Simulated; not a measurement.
# r2SCAN0/STO-3G run of CHNS (isothiocyanic acid)

Aim: the electronic atomisation energy of CHNS (isothiocyanic acid) at r2SCAN0/STO-3G, from 5 runs. 

Program for the calculation: unnamed code.

62 further runs of the same task are left out: 2 that didn't finish, 60 set aside as unsound or not needed.

### 1 The system as given

CHNS has 4 atoms, charge 0, and is taken as a singlet. As SMILES, `N=C=S`. The shape is that of a PBE0-D4/def2-TZVP optimisation.

Bond lengths: N1–C2 1.197 Å, C2–S3 1.563 Å, N1–H4 1.004 Å. Angles: N1–C2–S3 174.4°, C2–N1–H4 132.5°.

### 2 The energy at r2SCAN0/STO-3G

The input, run.yaml:

```yaml
crystal:
  periodic: [false, false, false]
  atoms:
    - {symbol: "N", position_ang: [-0.250070, 0.634650, -0.475270]}
    - {symbol: C, position_ang: [0.306250, -0.206190, 0.170680]}
    - {symbol: S, position_ang: [1.162880, -1.237190, 0.975330]}
    - {symbol: H, position_ang: [-1.219070, 0.808720, -0.670740]}
basis:
  gaussian:
    orbitals: STO-3G
hamiltonian:
  xc: {name: r2SCAN0}
accuracy: high
```

Command:

```sh
dft run run.yaml --threads 1 --pin off --max-ram 3480MiB --events-out events.jsonl --progress --plain --runs-dir runs
```

Standard output:

```text
Warning: RAYON_NUM_THREADS=1 ignored (pool sized by the plan → 1); use --threads N
Functional definition: r2SCAN0
  name "r2SCAN0"
  parameter a = 0.25
  parameter k0 = 0.174
  parameter k1 = 0.065
  parameter a1 = 4.9479
  exchange = (1 - a)*r2scan_x(k0 = k0, k1 = k1, a1 = a1) + a*exact_x
  correlation = r2scan_c
347 factors; integrals over basis functions are off by at most 2.3e-8 eV
mean field evaluation 1: about -13221.8201 eV, gradient 2.1e1 eV
mean field evaluation 2: about -13219.5131 eV, gradient 3.8e1 eV
mean field evaluation 4: about -13223.0146 eV, gradient 1.7e0 eV
mean field evaluation 8: about -13222.9870 eV, gradient 1.4e-2 eV
mean field evaluation 16: about -13222.9870 eV, gradient 3.6e-8 eV
mean field -13222.98702824 eV, -485.9358104252 hartree, gradient 3.6e-8 eV, S^2 0.000000; 0 other end points of the search recorded, 0 dependent functions left out
reference -13222.98702846 eV, -485.9358104334 hartree; 15, 15 occupied and 5, 5 virtual orbitals, 347 factors
Total energy: -13222.98702846 eV, -485.9358104334 hartree
```

Wall time 2.5 s (1 thread of Arm Neoverse V1, shared host); peak memory 0.13 GiB.

### 3 The C atom, same level

The input, in.yaml:

```yaml
crystal:
  periodic: [false, false, false]
  atoms:
    - {symbol: C, position_ang: [0.000000, 0.000000, 0.000000]}
basis:
  gaussian:
    orbitals: STO-3G
magnetization:
  spin_polarized: true
  initial_magnetization: 2
accuracy: high
hamiltonian:
  xc: {name: r2SCAN0}
```

Run the same way, it converges to -37.33469 Eh (log not shown).

### 4 The H atom

The input, in.yaml:

```yaml
crystal:
  periodic: [false, false, false]
  atoms:
    - {symbol: H, position_ang: [0.000000, 0.000000, 0.000000]}
basis:
  gaussian: {orbitals: STO-3G}
magnetization: {spin_polarized: true, initial_magnetization: 1}
hamiltonian: {xc: {name: r2SCAN0}}
accuracy: high
```

Run the same way, it converges to -0.46649 Eh (log not shown).

### 5 The N atom at the same level

The input, run.yaml:

```yaml
crystal:
  periodic: [false, false, false]
  atoms:
    - symbol: "N"
      position_ang: [0.000000, 0.000000, 0.000000]
basis:
  gaussian:
    orbitals: STO-3G
magnetization:
  spin_polarized: true
  initial_magnetization: 3
hamiltonian:
  xc: {name: r2SCAN0}
accuracy: high
```

Run the same way, it converges to -53.88331 Eh (log not shown).

### 6 The S atom

The input, job.yaml:

```yaml
crystal:
  periodic: [false, false, false]
  atoms:
    - {symbol: S, position_ang: [0.000000, 0.000000, 0.000000]}
basis:
  gaussian:
    orbitals: STO-3G
magnetization:
  spin_polarized: true
  initial_magnetization: 2
hamiltonian:
  xc: {name: r2SCAN0}
accuracy: high
```

Run the same way, it converges to -393.67269 Eh (log not shown).

### 7 Outcome

At r2SCAN0/STO-3G:

| quantity | value |
| --- | --- |
| molecule: total energy | -485.93581 Eh |
| C atom: total energy | -37.33469 Eh |
| C atom: ⟨S²⟩ | 2.000 |
| H atom: total energy | -0.46649 Eh |
| H atom: ⟨S²⟩ | 0.750 |
| N atom: total energy | -53.88331 Eh |
| N atom: ⟨S²⟩ | 3.750 |
| S atom: total energy | -393.67269 Eh |
| S atom: ⟨S²⟩ | 2.000 |
| electronic atomisation energy | 15.745 eV |

What this shows: Taking the molecule apart into free atoms costs 15.75 eV (363 kcal/mol), before zero-point energy and without spin-orbit coupling. In a minimal basis such a difference can be off by several eV, whatever the method.
